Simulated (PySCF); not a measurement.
# One shape, several levels: Be2H2Cl2 ((HBe-mu-Cl)2)

Wanted: a comparison of 5 runs (PBEsol-D3(BJ)/ccECP-aug-cc-pVDZ, SCS-MP2/DZVP, CISD/def2-mTZVPP, CCSD(T)/x2c-SVPall) of Be2H2Cl2 ((HBe-mu-Cl)2). Input form: a Python script.

Program for the calculation: PySCF 2.14.0.

3 further runs of the same task are left out: 1 that didn't finish, 2 set aside as unsound or not needed.

## 1. The system as given

The species is Be2H2Cl2 (6 atoms), meant as a singlet with charge 0. The shape comes from GFN2-xTB, which is rough for such elements, and wasn't checked as a minimum.

Bond lengths: Be1–Cl3 1.950 Å, Cl3–Be4 1.949 Å, Be1–Cl6 1.949 Å, Be4–Cl6 1.948 Å, Be1–H2 1.280 Å, Be4–H5 1.281 Å. Angles: Be1–Cl3–Be4 82.0°, Cl3–Be1–Cl6 97.9°, Cl3–Be4–Cl6 98.0°, Be1–Cl6–Be4 82.1°, H2–Be1–Cl3 131.0°, H2–Be1–Cl6 131.0°, Cl3–Be4–H5 131.0°, H5–Be4–Cl6 131.0°.

## 2. The energy at PBEsol-D3(BJ)/ccECP-aug-cc-pVDZ (density fitting, core potential) (run 1)

job.py reads:

```python
from pyscf import gto, dft

mol = gto.M(
    atom='''
Be   0.611790  -0.367400  -1.061810
H    1.216990  -0.737200  -2.127530
Cl  -0.222800   1.329580  -0.587390
Be  -0.611030   0.367180   1.061790
H   -1.217840   0.736630   2.127150
Cl   0.222890  -1.328790   0.587790
''',
    verbose=4,
    basis='ccecp-aug-cc-pvdz',
    ecp={'Be': 'ccecp', 'H': 'ccecp', 'Cl': 'ccecp'},
    charge=0,
    max_memory=1860,
)

myscf = dft.RKS(mol, xc='pbesol')
myscf = myscf.density_fit()
myscf.disp = 'd3bj'
myscf.kernel()

e_tot = myscf.e_tot
print(f'total energy: {e_tot:.8f} hartree')
myscf.analyze()
```

Run with:

```console
OMP_NUM_THREADS=1 python job.py
```

Log:

```text
PySCF version 2.14.0

[... 91 lines left out ...]
One-electron Energy =                 -116.849079800831404
[... 11 lines left out ...]
MO #6   energy= -0.36315164566403  occ= 2
[... 9 lines left out ...]
MO #16  energy= 0.0530993105844999 occ= 0
[... 9 lines left out ...]
MO #26  energy= 0.198382191684099  occ= 0
[... 9 lines left out ...]
MO #36  energy= 0.346583662916593  occ= 0
[... 9 lines left out ...]
MO #46  energy= 0.495415470253935  occ= 0
[... 9 lines left out ...]
MO #56  energy= 0.697197345525313  occ= 0
[... 9 lines left out ...]
MO #66  energy= 0.87530716905557   occ= 0
[... 9 lines left out ...]
MO #76  energy= 1.25350860182969   occ= 0
[... 9 lines left out ...]
MO #86  energy= 1.87656261749073   occ= 0
[... 9 lines left out ...]
MO #96  energy= 2.26670897122873   occ= 0
[... 9 lines left out ...]
MO #106 energy= 13.3209850652232   occ= 0
[... 76 lines left out ...]
pop of  3 Be 4dx2-y2      0.00045
pop of  4 H 1s            1.46922
pop of  4 H 2s            0.00349
pop of  4 H 3s            0.00260
pop of  4 H 2px           0.00336
pop of  4 H 2py           0.00219
pop of  4 H 2pz           0.00892
pop of  4 H 3px           0.00073
pop of  4 H 3py           0.00056
pop of  4 H 3pz           0.00117
pop of  5 Cl 3s           1.91126
pop of  5 Cl 4s           0.00055
pop of  5 Cl 5s           0.00035
pop of  5 Cl 3px          1.92749
pop of  5 Cl 3py          1.87607
pop of  5 Cl 3pz          1.85964
pop of  5 Cl 4px          0.00046
pop of  5 Cl 4py          0.00048
pop of  5 Cl 4pz          0.00053
pop of  5 Cl 5px          0.00009
pop of  5 Cl 5py          0.00003
pop of  5 Cl 5pz          0.00012
pop of  5 Cl 3dxy         0.00309
pop of  5 Cl 3dyz         0.00443
pop of  5 Cl 3dz^2        0.00275
pop of  5 Cl 3dxz         0.00088
pop of  5 Cl 3dx2-y2      0.00283
pop of  5 Cl 4dxy         0.00742
pop of  5 Cl 4dyz         0.01035
pop of  5 Cl 4dz^2        0.00614
pop of  5 Cl 4dxz         0.00258
pop of  5 Cl 4dx2-y2      0.00732
 ** Mulliken atomic charges  **
charge of    0Be =      1.11717
charge of    1H =     -0.49232
charge of    2Cl =     -0.62483
charge of    3Be =      1.11709
charge of    4H =     -0.49224
charge of    5Cl =     -0.62486
Dipole moment(X, Y, Z, Debye):  0.00426, -0.00245, -0.00055
```

Wall time 9.6 s (1 thread of Arm Neoverse V1, shared host); peak memory 0.4 GiB.

## 3. The energy at PBEsol-D3(BJ)/ccECP-aug-cc-pVDZ (density fitting, core potential, Cartesian functions) (run 2)

calc.py reads:

```python
# (HBe-mu-Cl)2
from pyscf import gto, dft

mol = gto.Mole()
mol.atom = '''
Be     0.611790    -0.367400    -1.061810
H      1.216990    -0.737200    -2.127530
Cl    -0.222800     1.329580    -0.587390
Be    -0.611030     0.367180     1.061790
H     -1.217840     0.736630     2.127150
Cl     0.222890    -1.328790     0.587790
'''
mol.max_memory = 1860
mol.basis = 'ccecp-aug-cc-pvdz'
mol.verbose = 4
mol.spin = 0
mol.cart = True
mol.ecp = {'Be': 'ccecp', 'H': 'ccecp', 'Cl': 'ccecp'}
mol.build()

mf = dft.RKS(mol)
mf.xc = 'pbesol'
mf = mf.density_fit()
mf.disp = 'd3bj'
mf.kernel()

e_final = mf.e_tot
print('E = %.10f Eh' % e_final)
dip = mf.dip_moment()
pop, q = mf.mulliken_pop()
```

Run with:

```console
OMP_NUM_THREADS=1 python calc.py
```

Log:

```text
PySCF version 2.14.0

[... 64 lines left out ...]
WARN: Even tempered Gaussians are generated as DF auxbasis for  Be H Cl
[... 22 lines left out ...]
converged SCF energy = -33.2868321205535
[... 1 line left out ...]
Dipole moment(X, Y, Z, Debye):  0.00429, -0.00244, -0.00055
[... 82 lines left out ...]
pop of  4  H 1s           1.42513
pop of  4  H 2s          -0.17728
pop of  4  H 3s          -0.44842
pop of  4  H 2px         -0.00034
pop of  4  H 2py          0.01280
pop of  4  H 2pz         -0.00725
pop of  4  H 3px          0.00176
pop of  4  H 3py          0.00075
pop of  4  H 3pz          0.00518
pop of  5 Cl 3s           1.96393
pop of  5 Cl 4s          -0.01467
pop of  5 Cl 5s          -0.01246
pop of  5 Cl 3px          1.84863
pop of  5 Cl 3py          1.82312
pop of  5 Cl 3pz          1.77357
pop of  5 Cl 4px         -0.02735
pop of  5 Cl 4py         -0.02965
pop of  5 Cl 4pz         -0.02288
pop of  5 Cl 5px          0.00967
pop of  5 Cl 5py         -0.02543
pop of  5 Cl 5pz          0.01178
pop of  5 Cl 3dxx        -0.00602
pop of  5 Cl 3dxy         0.00332
pop of  5 Cl 3dxz         0.00125
pop of  5 Cl 3dyy         0.00751
pop of  5 Cl 3dyz         0.00535
pop of  5 Cl 3dzz         0.00391
pop of  5 Cl 4dxx        -0.00356
pop of  5 Cl 4dxy         0.00618
pop of  5 Cl 4dxz         0.00277
pop of  5 Cl 4dyy         0.02007
pop of  5 Cl 4dyz         0.00750
pop of  5 Cl 4dzz         0.00533
 ** Mulliken atomic charges  **
charge of    0Be =      0.16452
charge of    1H =      0.18738
charge of    2Cl =     -0.35183
charge of    3Be =      0.16411
charge of    4H =      0.18768
charge of    5Cl =     -0.35186
```

Run time: 9.9 s. Hardware: 1 thread of Arm Neoverse V1, shared host; peak memory 0.42 GiB.

## 4. The energy at SCS-MP2/DZVP (density fitting with def2-universal-jkfit) (run 3)

mol.xyz reads:

```xyz
6
Be2Cl2H2
Be     0.611790    -0.367400    -1.061810
H      1.216990    -0.737200    -2.127530
Cl    -0.222800     1.329580    -0.587390
Be    -0.611030     0.367180     1.061790
H     -1.217840     0.736630     2.127150
Cl     0.222890    -1.328790     0.587790
```

run.py reads:

```python
from pyscf import gto, mp

molecule = gto.M(
    atom='mol.xyz',
    charge=0,
    verbose=3,
    max_memory=1860,
    basis='dzvp',
)

hf = molecule.RHF()
hf = hf.density_fit(auxbasis='def2-universal-jkfit')
hf.kernel()

pt = mp.MP2(hf, frozen=10).run()
etot = hf.e_tot + 1.2 * pt.e_corr_os + pt.e_corr_ss / 3
print('Final energy', etot)
hf.analyze()
```

Run with:

```console
OMP_NUM_THREADS=1 python run.py
```

Log:

```text
converged SCF energy = -949.332364491912
E(DFRMP2) = -949.673766458411  E_corr = -0.341401966498726
E(SCS-DFRMP2) = -949.666851184117  E_corr = -0.334486692204688
Final energy -949.6668511841166
**** MO energy ****
MO #1   energy= -104.867960093938  occ= 2
MO #2   energy= -104.867877360739  occ= 2
MO #3   energy= -10.5856795824917  occ= 2
MO #4   energy= -10.5855726576139  occ= 2
MO #5   energy= -8.0640750175564   occ= 2
MO #6   energy= -8.06396604297227  occ= 2
MO #7   energy= -8.0636921025828   occ= 2
MO #8   energy= -8.06358497025137  occ= 2
MO #9   energy= -8.06243474416075  occ= 2
MO #10  energy= -8.06233089868087  occ= 2
MO #11  energy= -4.79604004203399  occ= 2
MO #12  energy= -4.79595699273402  occ= 2
MO #13  energy= -1.1682242126562   occ= 2
MO #14  energy= -1.12439759296657  occ= 2
MO #15  energy= -0.640431857986294 occ= 2
MO #16  energy= -0.613408112624418 occ= 2
MO #17  energy= -0.563068379717706 occ= 2
MO #18  energy= -0.544140888289182 occ= 2
MO #19  energy= -0.505539264197901 occ= 2
MO #20  energy= -0.50166778642967  occ= 2
MO #21  energy= -0.46666347510056  occ= 2
MO #22  energy= -0.431689327628026 occ= 2
MO #23  energy= 0.126790687094298  occ= 0
MO #24  energy= 0.149748022435513  occ= 0
MO #25  energy= 0.165080066583049  occ= 0
MO #26  energy= 0.195684746285003  occ= 0
MO #27  energy= 0.226298986964604  occ= 0
MO #28  energy= 0.254882229240371  occ= 0
MO #29  energy= 0.290004662466786  occ= 0
MO #30  energy= 0.329980981132779  occ= 0
MO #31  energy= 0.356002494507373  occ= 0
MO #32  energy= 0.395059263970727  occ= 0
MO #33  energy= 0.423045983024693  occ= 0
MO #34  energy= 0.442104705453831  occ= 0
MO #35  energy= 0.473843472414473  occ= 0
MO #36  energy= 0.480559613747153  occ= 0
MO #37  energy= 0.540090607884303  occ= 0
MO #38  energy= 0.603377900850252  occ= 0
MO #39  energy= 0.608245789123047  occ= 0
MO #40  energy= 0.634067186768616  occ= 0
MO #41  energy= 0.708313303550177  occ= 0
MO #42  energy= 0.725136313997897  occ= 0
MO #43  energy= 0.780956664931615  occ= 0
MO #44  energy= 0.854761988764958  occ= 0
MO #45  energy= 0.865869316975891  occ= 0
MO #46  energy= 0.870154241385811  occ= 0
MO #47  energy= 0.91997846102196   occ= 0
MO #48  energy= 0.953765307183276  occ= 0
MO #49  energy= 1.01130965661777   occ= 0
MO #50  energy= 1.13651261902998   occ= 0
MO #51  energy= 1.14788064088625   occ= 0
MO #52  energy= 1.23797914091422   occ= 0
MO #53  energy= 1.26309963989998   occ= 0
MO #54  energy= 1.2690659691584    occ= 0
MO #55  energy= 1.2946048518943    occ= 0
MO #56  energy= 1.32490823438024   occ= 0
MO #57  energy= 1.5033489193048    occ= 0
MO #58  energy= 1.52367984605328   occ= 0
MO #59  energy= 1.60890890502454   occ= 0
MO #60  energy= 1.69006674777639   occ= 0
MO #61  energy= 1.7203337179489    occ= 0
MO #62  energy= 1.77513565127666   occ= 0
 ** Mulliken atomic charges  **
charge of    0Be =      1.16735
charge of    1H =     -0.50321
charge of    2Cl =     -0.66414
charge of    3Be =      1.16731
charge of    4H =     -0.50323
charge of    5Cl =     -0.66408
Dipole moment(X, Y, Z, Debye):  0.00523, -0.00335, -0.00066
```

Run time: 1.1 s. Hardware: 1 thread of Arm Neoverse V1, shared host; peak memory 0.13 GiB.

Run 4 isn't shown in full; the table further down has it.

## 5. A single-point energy at CCSD(T)/x2c-SVPall (sfX2C) (run 5)

calc.py reads:

```python
from pyscf import gto, scf, cc

mol = gto.M(
    atom='''
Be
H 1 1.280148
Cl 1 1.949707 2 131.02343
Be 3 1.94852 1 82.02997 2 179.54369
H 4 1.280509 3 131.00189 1 179.64143
Cl 4 1.948439 5 131.02206 3 179.53308
''',
    verbose=4,
    basis='x2c-svpall',
    spin=0,
    max_memory=1860,
    charge=0,
)

mf = scf.RHF(mol)
mf = mf.sfx2c1e()
mf.kernel()

mycc = cc.CCSD(mf, frozen=10)
mycc.kernel()
e_t = mycc.ccsd_t()
e_final = mycc.e_tot + e_t
print('E(%s) = %.9f' % ('CCSD(T)', e_final))
```

Run with:

```console
OMP_NUM_THREADS=1 python calc.py
```

Log:

```text
PySCF version 2.14.0

[... 60 lines left out ...]
converged SCF energy = -952.041594793074
[... 1 line left out ...]
******** <class 'pyscf.cc.ccsd.CCSD'> ********
CC2 = 0
CCSD nocc = 12, nmo = 54
frozen orbitals 10
max_cycle = 50
direct = 0
conv_tol = 1e-07
conv_tol_normt = 1e-05
diis_space = 6
diis_start_cycle = 0
diis_start_energy_diff = 1e+09
Init t2, MP2 energy = -952.386843638581  E_corr(MP2) -0.345248845506629
Init E_corr(CCSD) = -0.345248845507125
cycle = 1  E_corr(CCSD) = -0.374012800682183  dE = -0.0287639552  norm(t1,t2) = 0.041276
cycle = 2  E_corr(CCSD) = -0.380653906087731  dE = -0.00664110541  norm(t1,t2) = 0.0122666
cycle = 3  E_corr(CCSD) = -0.383064634282571  dE = -0.00241072819  norm(t1,t2) = 0.0047301
cycle = 4  E_corr(CCSD) = -0.38324295513605  dE = -0.000178320853  norm(t1,t2) = 0.000955624
cycle = 5  E_corr(CCSD) = -0.383178886416634  dE = 6.40687194e-05  norm(t1,t2) = 0.0003792
cycle = 6  E_corr(CCSD) = -0.383180726233808  dE = -1.83981717e-06  norm(t1,t2) = 6.46345e-05
cycle = 7  E_corr(CCSD) = -0.383181225859798  dE = -4.99625989e-07  norm(t1,t2) = 1.76759e-05
cycle = 8  E_corr(CCSD) = -0.383181326597345  dE = -1.00737548e-07  norm(t1,t2) = 4.42468e-06
cycle = 9  E_corr(CCSD) = -0.383181221005174  dE = 1.05592171e-07  norm(t1,t2) = 1.1979e-06
cycle = 10  E_corr(CCSD) = -0.38318122033815  dE = 6.67024269e-10  norm(t1,t2) = 3.7009e-07
CCSD converged
E(CCSD) = -952.4247760134124  E_corr = -0.3831812203381496
CCSD(T) correction = -0.00657992803404174
E(CCSD(T)) = -952.431355941
```

It took 7.2 s on 1 thread of Arm Neoverse V1, shared host; peak memory 0.21 GiB.

## 6. The series

| run | level | Cartesian functions | core potential | energy (Eh) | dipole moment (D) of the reference | HOMO energy (eV) | LUMO energy (eV) | wall time |
| --- | --- | --- | --- | --- | --- | --- | --- | --- |
| 1 | PBEsol-D3(BJ)/ccECP-aug-cc-pVDZ (density fitting, core potential) | no | ccecp | -33.286263 | 0.00 | -7.13 | -1.53 | 9.6 s |
| 2 | PBEsol-D3(BJ)/ccECP-aug-cc-pVDZ (density fitting, core potential, Cartesian functions) | yes | ccecp | -33.286832 | 0.00 | -7.13 | -1.52 | 9.9 s |
| 3 | SCS-MP2/DZVP (density fitting with def2-universal-jkfit) | no | – | -949.666851 | 0.01 | -11.75 | 3.45 | 1.1 s |
| 4 | CISD/def2-mTZVPP | no | – | -949.991732 | 0.01 | -11.93 | 1.78 | 20 s |
| 5 | CCSD(T)/x2c-SVPall (sfX2C) | no | – | -952.431356 | 0.01 | -11.99 | 2.16 | 7.2 s |

## 7. Results

| quantity | value |
| --- | --- |
| run 5: total energy | -952.43136 Eh |
| run 5: dipole moment (Hartree–Fock density) | 0.01 D |
| run 5: HOMO energy (Hartree–Fock orbitals) | -11.99 eV |
| run 5: LUMO energy (Hartree–Fock orbitals) | 2.16 eV |
| run 5: HOMO–LUMO gap (Hartree–Fock orbitals) | 14.15 eV |
| run 5: correlation energy (10 core orbitals frozen) | -389.8 mEh |
| run 5: (T) correction | -6.58 mEh |
| run 5: T1 diagnostic | 0.006 |

Some runs of one species differ in core potentials or relativity; totals across that change don't compare. All runs together took 48 s, the longest 20 s.
